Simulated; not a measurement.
# SnPb3Se4: what a guessed cell relaxes into, part 2 of 3

Where does this trial cell of SnPb3Se4 go when cell and atoms are let free, and does the end survive a random kick?

DFT PBE, scalar-relativistic, plane waves, PAW.

## (5) Kicked and relaxed without symmetry

Atoms are moved at random (σ = 0.15 Å a coordinate) and the cell is strained at random (σ = 1.5 % a component).

Input file input.yaml:

```yaml
crystal:
  lattice:
    - [6.1646702122, -0.0704254498, -0.0158011019]
    - [-0.0704254498, 6.2688749674, -0.0449002845]
    - [-3.0629222181, -3.1441214487, 6.2101709338]
  atoms:
    - { symbol: Sn, position: [-0.0164990328, -0.0060377465, -0.0191021998] }
    - { symbol: Pb, position: [0.2610183513, 0.7672593714, 0.4637702749] }
    - { symbol: Pb, position: [0.7264317544, 0.2345484653, 0.506207922] }
    - { symbol: Pb, position: [0.5155416972, 0.4977694308, 0.0308695912] }
    - { symbol: Se, position: [-0.0149029555, 0.4556328007, -0.0140044485] }
    - { symbol: Se, position: [0.5015527637, 0.0093222978, 0.0050351246] }
    - { symbol: Se, position: [0.1990249771, 0.2630308329, 0.459689785] }
    - { symbol: Se, position: [0.8278324445, 0.7784745476, 0.5675339506] }
basis:
  ecutwfc: 420
kpoints:
  mp_grid: { grid: [4, 4, 4] }
hamiltonian:
  xc: pbe
scf:
  occupations: { method: gaussian, width: 0.2 }
  lower_state_search: "off"
output:
  forces: true
  stress: true
  eigenvalues: true
relax:
  adjacent_minimum: "off"
  f_tol: 0.025
  max_steps: 60
  cell: { stress_tol: 0.25 }
```

Started as:

```sh
dft run input.yaml --threads 4 --pin off --max-ram 8192MiB --backend cpu --events-out ev --progress --plain --runs-dir out
```

Standard output:

```text
Warning: RAYON_NUM_THREADS=4 ignored (pool sized by the plan → 4); use --threads N
[... 10 set-up lines as earlier in the session ...]
Crystal: 8 atoms, lattice volume = 238.778 Å³
Basis set: ecut = 420 eV, 4683 PW (Γ), exchange–correlation on 90×90×108 points (8 copies of the dense FFT grid, shifted against one another)
Bands: 72, of which v1, the nominal top of the filled ones, is band 60 counted from 1 (59 counted from 0)
Symmetry: 1 space group operations
Space group: P1 (ITA 1), of the structure as read, at distance tolerance 6.2e-5 Å
k-points: 36 of 64 (time reversal used)
[... 10 set-up lines as earlier in the session ...]
SCF iter   1: F=—  HF=-63623.227316 eV  |F-HF|=—  |Δ(HF+E_count)|=         —  Δρ=1.25e-3  dr2=7.27e-3  ethr=1.77e-3  ⟨swp⟩=7.4  Hψ=9941  notcnv=0
preconditioner: auto → Kerker (q_TF=auto, 2.433 Å⁻¹)  [metal: Δε(μ)=0.136 eV  Ē_g=14.868 eV  σ=0.200 eV  W_gap=0.36  n_scr=60 (ndim 8)  ℏωp=21.5 eV  f_vac=0.024  D(μ)=0.32/eV (n_scr^D=0)]
SCF iter   2: F=—  HF=-63623.223212 eV  |F-HF|=—  |Δ(HF+E_count)|=   4.10e-3  Δρ=8.48e-4  dr2=3.46e-3  ethr=6.06e-6  ⟨swp⟩=2.0  Hψ=4998  notcnv=0
SCF iter   3: F=—  HF=-63623.222956 eV  |F-HF|=—  |Δ(HF+E_count)|=   2.56e-4  Δρ=3.40e-4  dr2=8.14e-4  ethr=2.88e-6  ⟨swp⟩=2.0  Hψ=4245  notcnv=0
SCF iter   4: F=—  HF=-63623.222761 eV  |F-HF|=—  |Δ(HF+E_count)|=   1.95e-4  Δρ=2.37e-4  dr2=2.38e-4  ethr=6.78e-7  ⟨swp⟩=2.0  Hψ=4415  notcnv=0
SCF iter   5: F=—  HF=-63623.222731 eV  |F-HF|=—  |Δ(HF+E_count)|=   2.96e-5  Δρ=8.14e-5  dr2=6.58e-5  ethr=1.98e-7  ⟨swp⟩=2.0  Hψ=4595  notcnv=0
SCF iter   6: F=—  HF=-63623.222648 eV  |F-HF|=—  |Δ(HF+E_count)|=   8.28e-5  Δρ=4.33e-5  dr2=1.02e-5  ethr=5.48e-8  ⟨swp⟩=2.0  Hψ=4595  notcnv=0
SCF iter   7: F=—  HF=-63623.222648 eV  |F-HF|=—  |Δ(HF+E_count)|=   6.77e-7  Δρ=1.76e-5  dr2=1.85e-6  ethr=8.51e-9  ⟨swp⟩=2.0  Hψ=4595  notcnv=0
SCF iter   8: F=—  HF=-63623.222648 eV  |F-HF|=—  |Δ(HF+E_count)|=   2.17e-8  Δρ=7.97e-6  dr2=3.04e-7  ethr=1.54e-9  ⟨swp⟩=2.0  Hψ=4595  notcnv=0
SCF iter   9: F=-63623.222648 eV  HF=-63623.222648 eV  |F-HF|=1.19e-8  |Δ(HF+E_count)|=   1.01e-8  Δρ=3.36e-6  dr2=5.25e-8  ethr=8.33e-11  ⟨swp⟩=9.8  Hψ=12272  notcnv=0
SCF 1 converged in 9 iterations: F = -63623.222648 eV  dr2 = 5.25e-8
relax step   1: F+E_penalty+E_count = -63623.22264765 eV  Δ(F+E_penalty+E_count) = +0.000e0 eV  max|allowed force component| = 2.011e0 eV/Å  Δτ_max = 0.0000 Å  P = +0.454 GPa  Ω = 238.778 Å³  (9 SCF iters, dr2 threshold 1.00e-7 eV, accepted)
Crystal: 8 atoms, lattice volume = 238.793 Å³
Basis set: ecut = 420 eV, 4687 PW (Γ), exchange–correlation on 90×90×108 points (8 copies of the dense FFT grid, shifted against one another)
[... 1 set-up line as earlier in the session ...]
Initial wavefunctions: those handed on with the density
iter 1 solved again at ethr=4.87e-5 eV; its pass at ethr=3.10e-3 eV (dr2=5.84e-2 eV) is discarded
SCF iter   1: F=—  HF=-63623.760167 eV  |F-HF|=—  |Δ(HF+E_count)|=         —  Δρ=4.71e-3  dr2=5.83e-2  ethr=4.87e-5  ⟨swp⟩=1.1  Hψ=11768  notcnv=0
preconditioner: auto → Kerker (q_TF=auto, 2.433 Å⁻¹)  [metal: Δε(μ)=0.205 eV  Ē_g=14.857 eV  σ=0.200 eV  W_gap=0.46  n_scr=60 (ndim 8)  ℏωp=21.5 eV  f_vac=0.025  D(μ)=0.37/eV (n_scr^D=0)]
SCF iter   2: F=—  HF=-63623.751588 eV  |F-HF|=—  |Δ(HF+E_count)|=   8.58e-3  Δρ=2.70e-3  dr2=2.72e-2  ethr=4.86e-5  ⟨swp⟩=1.0  Hψ=2592  notcnv=0
SCF iter   3: F=—  HF=-63623.746550 eV  |F-HF|=—  |Δ(HF+E_count)|=   5.04e-3  Δρ=6.02e-4  dr2=3.52e-3  ethr=2.27e-5  ⟨swp⟩=2.0  Hψ=3090  notcnv=0
SCF iter   4: F=—  HF=-63623.746093 eV  |F-HF|=—  |Δ(HF+E_count)|=   4.57e-4  Δρ=2.65e-4  dr2=4.16e-4  ethr=2.93e-6  ⟨swp⟩=2.0  Hψ=4573  notcnv=0
SCF iter   5: F=—  HF=-63623.745809 eV  |F-HF|=—  |Δ(HF+E_count)|=   2.84e-4  Δρ=1.39e-4  dr2=1.29e-4  ethr=3.47e-7  ⟨swp⟩=2.0  Hψ=4753  notcnv=0
SCF iter   6: F=—  HF=-63623.745828 eV  |F-HF|=—  |Δ(HF+E_count)|=   1.83e-5  Δρ=6.66e-5  dr2=2.36e-5  ethr=1.07e-7  ⟨swp⟩=2.0  Hψ=3926  notcnv=0
SCF iter   7: F=—  HF=-63623.745831 eV  |F-HF|=—  |Δ(HF+E_count)|=   3.01e-6  Δρ=2.29e-5  dr2=3.16e-6  ethr=1.97e-8  ⟨swp⟩=2.0  Hψ=4681  notcnv=0
SCF iter   8: F=-63623.745830 eV  HF=-63623.745831 eV  |F-HF|=8.17e-7  |Δ(HF+E_count)|=   4.57e-7  Δρ=1.10e-5  dr2=7.16e-7  ethr=6.67e-10  ⟨swp⟩=7.3  Hψ=12033  notcnv=0
SCF 2 converged in 8 iterations: F = -63623.745830 eV  dr2 = 7.16e-7
relax step   2: F+E_penalty+E_count = -63623.74583032 eV  Δ(F+E_penalty+E_count) = -5.232e-1 eV  max|allowed force component| = 6.193e-1 eV/Å  Δτ_max = 0.1947 Å  P = -0.183 GPa  Ω = 238.793 Å³  energy of the carried Pulay correction = -1.761e-6 eV  (8 SCF iters, dr2 threshold 8.00e-7 eV, accepted)
Crystal: 8 atoms, lattice volume = 236.209 Å³
Basis set: ecut = 420 eV, 4625 PW (Γ), exchange–correlation on 90×90×108 points (8 copies of the dense FFT grid, shifted against one another)
iter 1 solved again at ethr=4.73e-5 eV; its pass at ethr=3.10e-3 eV (dr2=5.68e-2 eV) is discarded
SCF iter   1: F=—  HF=-63623.954115 eV  |F-HF|=—  |Δ(HF+E_count)|=         —  Δρ=5.02e-3  dr2=5.64e-2  ethr=4.73e-5  ⟨swp⟩=2.0  Hψ=12962  notcnv=0
preconditioner: auto → Resta (q_TF=auto, 2.437 Å⁻¹)  ε∞=3.1  [insulator: Δε(μ)=0.383 eV  Ē_g=14.904 eV  σ=0.200 eV  W_gap=0.52  n_scr=60 (ndim 8)  ℏωp=21.6 eV  f_vac=0.025  D(μ)=0.47/eV (n_scr^D=0)  ε∞_Penn≈3.1]
SCF iter   2: F=—  HF=-63623.943012 eV  |F-HF|=—  |Δ(HF+E_count)|=   1.11e-2  Δρ=2.52e-3  dr2=1.41e-2  ethr=4.70e-5  ⟨swp⟩=1.3  Hψ=2615  notcnv=0
SCF iter   3: F=—  HF=-63623.941497 eV  |F-HF|=—  |Δ(HF+E_count)|=   1.52e-3  Δρ=5.29e-4  dr2=1.02e-3  ethr=1.18e-5  ⟨swp⟩=2.0  Hψ=4572  notcnv=0
SCF iter   4: F=—  HF=-63623.941553 eV  |F-HF|=—  |Δ(HF+E_count)|=   5.64e-5  Δρ=2.07e-4  dr2=1.31e-4  ethr=8.49e-7  ⟨swp⟩=2.0  Hψ=4756  notcnv=0
SCF iter   5: F=—  HF=-63623.941514 eV  |F-HF|=—  |Δ(HF+E_count)|=   3.90e-5  Δρ=7.01e-5  dr2=1.18e-5  ethr=1.09e-7  ⟨swp⟩=2.0  Hψ=4756  notcnv=0
SCF iter   6: F=—  HF=-63623.941526 eV  |F-HF|=—  |Δ(HF+E_count)|=   1.25e-5  Δρ=2.10e-5  dr2=1.32e-6  ethr=9.83e-9  ⟨swp⟩=2.0  Hψ=4757  notcnv=0
SCF iter   7: F=-63623.941528 eV  HF=-63623.941528 eV  |F-HF|=2.34e-8  |Δ(HF+E_count)|=   1.87e-6  Δρ=7.40e-6  dr2=1.90e-7  ethr=6.67e-10  ⟨swp⟩=6.8  Hψ=11571  notcnv=0
SCF 3 converged in 7 iterations: F = -63623.941528 eV  dr2 = 1.90e-7
relax step   3: F+E_penalty+E_count = -63623.94152823 eV  Δ(F+E_penalty+E_count) = -1.957e-1 eV  max|allowed force component| = 1.261e-1 eV/Å  Δτ_max = 0.1949 Å  P = +0.200 GPa  Ω = 236.209 Å³  energy of the carried Pulay correction = +2.982e-4 eV  (7 SCF iters, dr2 threshold 8.00e-7 eV, accepted)
[... 13 lines left out ...]
relax step   4: F+E_penalty+E_count = -63623.96297598 eV  Δ(F+E_penalty+E_count) = -2.145e-2 eV  max|allowed force component| = 7.524e-2 eV/Å  Δτ_max = 0.1049 Å  P = +0.108 GPa  Ω = 237.586 Å³  energy of the carried Pulay correction = +1.376e-4 eV  (8 SCF iters, dr2 threshold 8.00e-7 eV, accepted)
[... 12 lines left out ...]
relax step   5: F+E_penalty+E_count = -63623.97691131 eV  Δ(F+E_penalty+E_count) = -1.394e-2 eV  max|allowed force component| = 2.205e-2 eV/Å  Δτ_max = 0.0827 Å  P = -0.052 GPa  Ω = 238.637 Å³  energy of the carried Pulay correction = +1.624e-5 eV  (8 SCF iters, dr2 threshold 4.07e-7 eV, accepted)
[... 1 set-up line as earlier in the session ...]
iter 1 solved again at ethr=1.67e-7 eV; its pass at ethr=3.10e-3 eV (dr2=2.01e-4 eV) is discarded
SCF iter   1: F=—  HF=-63623.974321 eV  |F-HF|=—  |Δ(HF+E_count)|=         —  Δρ=2.33e-4  dr2=3.03e-6  ethr=1.67e-7  ⟨swp⟩=3.1  Hψ=17253  notcnv=0
preconditioner: auto → Kerker (q_TF=auto, 2.433 Å⁻¹)  [metal: Δε(μ)=0.156 eV  Ē_g=14.871 eV  σ=0.200 eV  W_gap=0.38  n_scr=60 (ndim 8)  ℏωp=21.5 eV  f_vac=0.027  D(μ)=0.33/eV (n_scr^D=0)]
SCF iter   2: F=—  HF=-63623.976236 eV  |F-HF|=—  |Δ(HF+E_count)|=   1.91e-3  Δρ=1.18e-4  dr2=7.71e-7  ethr=2.53e-9  ⟨swp⟩=2.0  Hψ=3462  notcnv=0
SCF iter   3: F=—  HF=-63623.976914 eV  |F-HF|=—  |Δ(HF+E_count)|=   6.78e-4  Δρ=7.62e-6  dr2=2.70e-8  ethr=6.43e-10  ⟨swp⟩=2.0  Hψ=4352  notcnv=0
SCF iter   4: F=—  HF=-63623.976916 eV  |F-HF|=—  |Δ(HF+E_count)|=   2.58e-6  Δρ=1.24e-6  dr2=1.17e-8  ethr=2.25e-11  ⟨swp⟩=2.0  Hψ=4754  notcnv=0
SCF iter   5: F=—  HF=-63623.976916 eV  |F-HF|=—  |Δ(HF+E_count)|=  4.37e-10  Δρ=8.19e-7  dr2=5.38e-9  ethr=9.75e-12  ⟨swp⟩=1.8  Hψ=2673  notcnv=0
SCF iter   6: F=-63623.976916 eV  HF=-63623.976916 eV  |F-HF|=2.91e-11  |Δ(HF+E_count)|=   5.33e-9  Δρ=2.09e-7  dr2=1.92e-10  ethr=1.67e-12  ⟨swp⟩=3.5  Hψ=9044  notcnv=0
SCF 6 converged in 6 iterations: F = -63623.976916 eV  dr2 = 1.92e-10
relax step   6: F+E_penalty+E_count = -63623.97691618 eV  Δ(F+E_penalty+E_count) = -4.874e-6 eV  max|allowed force component| = 2.205e-2 eV/Å  Δτ_max = 0.0000 Å  P = -0.053 GPa  Ω = 238.637 Å³  stress off target by 1.38e-1 GPa  SCF on the basis re-selected at this cell (its energy is not comparable with the rows above)  (6 SCF iters)
basis re-selected at this cell: Δ(F+E_penalty+E_count) = -4.874e-6 eV, ΔP = -0.002 GPa vs the last step (what re-selecting the basis moved, of the pressure what is left beyond the Pulay correction that the steps carried, after the strain that the cell walked since its last selection, with what the two solves' SCF thresholds leave and, on support functions, any second-order correction that the steps lacked; it is no measure of the basis error at this ecutwfc). This SCF's stress stands 1.38e-1 GPa from its target on what of the cell is left free (relax.cell.stress_tol is 2.50e-1 GPa) and its largest allowed force component is 2.21e-2 eV/Å (relax.f_tol is 2.50e-2 eV/Å): within both
SCF converged after 6 iterations
Free energy (F): -63623.976916 eV
Harris-Foulkes:  -63623.976916 eV  (|F-HF|=2.91e-11)
Internal energy: -63623.970382 eV  (E = F + TS)
E sigma→0 (E₀):  -63623.973649 eV
Entropy (-TS):   -0.006534 eV (-0.817 meV/atom)
Fermi energy:    8.530533 eV
--- Per-component energies (eV) ---
  E_band       = -1829.796721
  E_kinetic    = 1517.352051
  E_local      = -14287.764477  (includes V_loc(G=0)·N_el)
  E_nonlocal   = -1366.384300
  E_hartree    = 6829.946101
  E_xc         = -1462.872019
  E_vxc        = -886.442830  (∫ρ·V_xc dr)
  E_paw        = -42987.984991  (= ΣΔE_a)
  E_vpaw       = -466.446871  (= ΣTr[D̂ρ^β])
  E_aug_tail   = -0.002229  (compensation charges beyond the density's cutoff)
  E_ewald      = -11866.260519
  E_smearing   = -0.006534  (= −TS)
  E_closure    = -0.000000  (closes the sum)
  Σ components = -63623.976916   (vs F -63623.976916, Δ=0.00e0)
--- Forces (eV/Å), atoms counted from 1 ---
  atom   1  Sn    -0.00985399     0.00672512    -0.00485194
  atom   2  Pb    -0.00598485    -0.00407901    -0.00444373
  atom   3  Pb    -0.00381046     0.00512716     0.00530863
  atom   4  Pb     0.00551722    -0.00099440     0.00106221
  atom   5  Se    -0.01368820    -0.01694840    -0.00162468
  atom   6  Se     0.01858992     0.02205125     0.00522285
  atom   7  Se     0.00586517    -0.00449994    -0.00700220
  atom   8  Se     0.00336282    -0.00738251     0.00632951
  max |Σ_I F_I| component: 2.37e-6 eV/Å
--- Stress (GPa, compression-positive) ---
       -0.056295      -0.021863       0.000309
       -0.021863      -0.128519       0.025160
        0.000309       0.025160       0.024901
  P = ⅓ Tr σ = -0.0533 GPa (-0.533 kbar)
--- Band table (eV; the first three rows and the last of 36) ---
  k-point 0: bands = ["-38.9641", "-38.9636", "-38.9590", "-38.9587", "-38.9580", "-38.9579", "-38.9492", "-38.9483", "-38.9472", "-38.9462", "-38.9049", "-38.9015", "-38.9009", "-38.8960", "-38.8942", "-38.8923", "-38.8894", "-38.8887", "-38.8853", "-38.8834", "-13.0904", "-13.0851", "-13.0817", "-13.0766", "-13.0718", "-8.6686", "-8.6562", "-8.6486", "-8.6088", "-8.6045", "-8.6017", "-8.5951", "-8.5945", "-8.5847", "-8.5785", "-8.5780", "-8.5767", "-8.5645", "-8.5641", "-8.5528", "-5.0621", "-3.8921", "-3.8421", "-3.7732", "0.3037", "0.5647", "1.2335", "2.5402", "3.5225", "4.2478", "4.2659", "4.2969", "4.3289", "5.1817", "5.2280", "6.4526", "6.4885", "6.5008", "7.4839", "7.6499", "10.0232", "10.1625", "11.6721", "12.6117", "12.6588", "12.6658", "13.0357", "13.0495", "13.1008", "13.1166", "13.5689", "13.7435"]
  k-point 1: bands = ["-38.9641", "-38.9636", "-38.9590", "-38.9587", "-38.9580", "-38.9579", "-38.9492", "-38.9483", "-38.9472", "-38.9462", "-38.9049", "-38.9015", "-38.9009", "-38.8960", "-38.8942", "-38.8923", "-38.8894", "-38.8887", "-38.8853", "-38.8834", "-13.0904", "-13.0851", "-13.0817", "-13.0766", "-13.0718", "-8.6750", "-8.6586", "-8.6415", "-8.6078", "-8.6075", "-8.6051", "-8.5965", "-8.5957", "-8.5822", "-8.5767", "-8.5746", "-8.5737", "-8.5653", "-8.5646", "-8.5528", "-4.9192", "-4.0599", "-3.9062", "-3.7882", "0.5588", "0.6496", "1.0801", "2.2461", "3.7571", "3.7949", "4.5428", "4.9181", "4.9523", "5.3496", "5.4355", "6.0954", "6.1453", "6.2900", "6.3491", "7.2345", "10.8475", "11.7593", "11.8055", "11.8470", "12.4498", "12.4832", "12.5591", "12.6152", "12.7795", "13.2804", "13.4804", "13.7097"]
  k-point 2: bands = ["-38.9641", "-38.9636", "-38.9590", "-38.9587", "-38.9580", "-38.9579", "-38.9492", "-38.9483", "-38.9472", "-38.9462", "-38.9049", "-38.9015", "-38.9009", "-38.8960", "-38.8942", "-38.8923", "-38.8894", "-38.8887", "-38.8853", "-38.8834", "-13.0904", "-13.0851", "-13.0817", "-13.0766", "-13.0718", "-8.6798", "-8.6680", "-8.6224", "-8.6099", "-8.6077", "-8.6064", "-8.6037", "-8.5971", "-8.5795", "-8.5773", "-8.5713", "-8.5705", "-8.5661", "-8.5649", "-8.5528", "-4.5526", "-4.5014", "-3.9197", "-3.8028", "0.8169", "0.8634", "0.8679", "2.1669", "3.5859", "3.6559", "5.1527", "5.1721", "5.2434", "5.2526", "5.7286", "5.7447", "5.7682", "5.8309", "6.7331", "6.9741", "10.4785", "10.6315", "11.8532", "11.8973", "11.9702", "12.5811", "12.7129", "12.8221", "13.1628", "13.4094", "13.5432", "13.5944"]
  k-point 35: bands = ["-38.9641", "-38.9636", "-38.9590", "-38.9587", "-38.9580", "-38.9579", "-38.9492", "-38.9482", "-38.9472", "-38.9462", "-38.9049", "-38.9015", "-38.9009", "-38.8960", "-38.8942", "-38.8923", "-38.8894", "-38.8887", "-38.8852", "-38.8834", "-13.0898", "-13.0836", "-13.0813", "-13.0767", "-13.0720", "-8.6322", "-8.6226", "-8.6150", "-8.6093", "-8.6084", "-8.6074", "-8.5993", "-8.5975", "-8.5829", "-8.5798", "-8.5781", "-8.5713", "-8.5692", "-8.5668", "-8.5661", "-4.2275", "-4.2015", "-4.1224", "-4.1133", "-0.3846", "-0.1747", "0.1510", "1.1625", "4.8866", "4.9164", "6.4149", "6.6894", "6.7116", "6.7808", "6.8325", "6.8497", "7.3795", "7.4701", "7.9881", "8.3857", "8.7546", "8.8256", "9.5404", "9.6393", "9.9571", "10.0119", "10.0295", "10.0592", "10.4508", "10.4744", "12.6140", "12.6583"]
--- Relaxed structure (5 steps of the walk, 5 accepted, 1 SCFs on fresh bases) ---
  F+E_penalty+E_count = -63623.97691618 eV   max|allowed force component| = 2.205e-2 eV/Å   (the final SCF, on the basis selected at the relaxed cell)
  cell:  # Å, volume = 238.6367 Å³
    - [6.215822104006982, -0.020949386977996004, 0.00452366312665866]
    - [-0.02122885171234883, 6.227613203863171, -0.01057280259883598]
    - [-3.092861590780929, -3.114097043851597, 6.16788970972746]
  atoms:
    - { symbol: Sn, position: [-0.017576641420413715, 0.015061116117512572, -0.003603113471324904] }
    - { symbol: Pb, position: [0.24481883469804305, 0.7573163177305833, 0.49950203503119334] }
    - { symbol: Pb, position: [0.744490627752819, 0.25628984970611984, 0.4987205661598106] }
    - { symbol: Pb, position: [0.49180335070228504, 0.5054552513046401, -0.00334433803251228] }
    - { symbol: Se, position: [0.004344603723484471, 0.477874562872713, 0.0004178332806910817] }
    - { symbol: Se, position: [0.5200702392936403, -0.006415250902058616, 0.00015032857874514775] }
    - { symbol: Se, position: [0.25303800964349854, 0.24409985186146493, 0.49816960045482683] }
    - { symbol: Se, position: [0.7590109755066436, 0.7503183013090251, 0.5099870879985705] }
```

Wall time 94 s (4 threads of Arm Neoverse V2, shared host); peak memory 0.95 GiB.

Relaxation path:

```
step  E - E(step 1) (eV/cell)  largest force component (eV/Å)  pressure (GPa)  volume (Å³)
   1                   0.0000                          2.0108            0.45       238.78
   2                  -0.5232                          0.6193           -0.18       238.79
   3                  -0.7189                          0.1260            0.20       236.21
   4                  -0.7403                          0.0752            0.11       237.59
   5                  -0.7543                          0.0221           -0.05       238.64
   6                  -0.7543                          0.0221           -0.05       238.64
```

Step 1 is the start. Step 6 repeats the geometry before it on a plane-wave basis chosen anew for that cell, so its energy need not be comparable with the rows above.

|  | before | after | change |
| --- | --- | --- | --- |
| a (Å) | 6.165 | 6.216 | +0.8 % |
| b (Å) | 6.269 | 6.228 | -0.7 % |
| c (Å) | 7.605 | 7.570 | -0.5 % |
| α (°) | 114.50 | 114.29 | -0.2 % |
| β (°) | 113.58 | 113.99 | +0.4 % |
| γ (°) | 91.30 | 90.39 | -1.0 % |
| volume (Å³/atom) | 29.85 | 29.83 | -0.1 % |
| shortest distance (Å) | 2.575 | 2.872 | +11.5 % |
| space group (0.01 Å) | P1 | P1 | same |

Change from the reference: -2.6 meV/atom, +1.0 % in volume. At a tolerance of 0.1 Å, which suits this loose relaxation, its space group is Fmm2. The end is relaxed again on a finer mesh, to see whether the gain is real. In a metal a coarse mesh leaves noise of tens of meV/atom between unlike cells.

## (6) The kicked end on a coarse mesh

The end of the kicked run is made exact in the group found at a tolerance of 0.05 Å and reduced to its primitive cell.

Input file input.yaml:

```yaml
crystal:
  lattice:
    - [4.4143393328, -4.3845096045, 0.0]
    - [4.4143393328, 4.3845096045, 0.0]
    - [-4.3930455643, 0.0, 6.1648393594]
  atoms:
    - { symbol: Sn, position: [0.0186642296, 0.0186642296, 0.0036031135] }
    - { symbol: Pb, position: [0.7562687535, 0.2578142827, 0.500497965] }
    - { symbol: Pb, position: [0.2578142827, 0.7562687535, 0.500497965] }
    - { symbol: Pb, position: [0.5090419134, 0.5090419134, 0.003344338] }
    - { symbol: Se, position: [0.9967429844, 0.4774567296, 0.9995821667] }
    - { symbol: Se, position: [0.4774567296, 0.9967429844, 0.9995821667] }
    - { symbol: Se, position: [0.746989915, 0.746989915, 0.5018303995] }
    - { symbol: Se, position: [0.241203913, 0.241203913, 0.490012912] }
basis:
  ecutwfc: 420
kpoints:
  mp_grid: { grid: [4, 4, 4] }
hamiltonian:
  xc: pbe
scf:
  occupations: { method: gaussian, width: 0.1 }
  lower_state_search: "off"
output:
  forces: true
  stress: true
  eigenvalues: true
```

Started as:

```sh
dft run input.yaml --threads 4 --pin off --max-ram 8192MiB --backend cpu --events-out ev --progress --plain --runs-dir out
```

Standard output, shortened:

```text
Warning: RAYON_NUM_THREADS=4 ignored (pool sized by the plan → 4); use --threads N
[...]
[... 5 set-up lines as earlier in the session ...]
[...]
Crystal: 8 atoms, lattice volume = 238.637 Å³
[...]
  atom   5  Se    -0.00416578     0.00566666     0.00013746
  atom   6  Se    -0.00416578    -0.00566666     0.00013746
  atom   7  Se    -0.00747996     0.00000000    -0.00167821
  atom   8  Se    -0.01217960     0.00000000    -0.00025666
[...]
--- Stress (GPa, compression-positive) ---
       -0.058296      -0.000000      -0.020432
       -0.000000      -0.061259      -0.000000
       -0.020432      -0.000000       0.036986
  P = ⅓ Tr σ = -0.0275 GPa (-0.275 kbar)
--- Band table (eV; the first three rows and the last of 24) ---
[...]
```

It took 8.2 s on 4 threads of Arm Neoverse V2, shared host; peak memory 0.8 GiB.

The probe gives pressure 0.0 GPa, largest force 0.01 eV/Å, gap on this mesh 0.02 eV. The relaxation goes to the converged mesh at once.

(Part 2 of 3 ends here.)
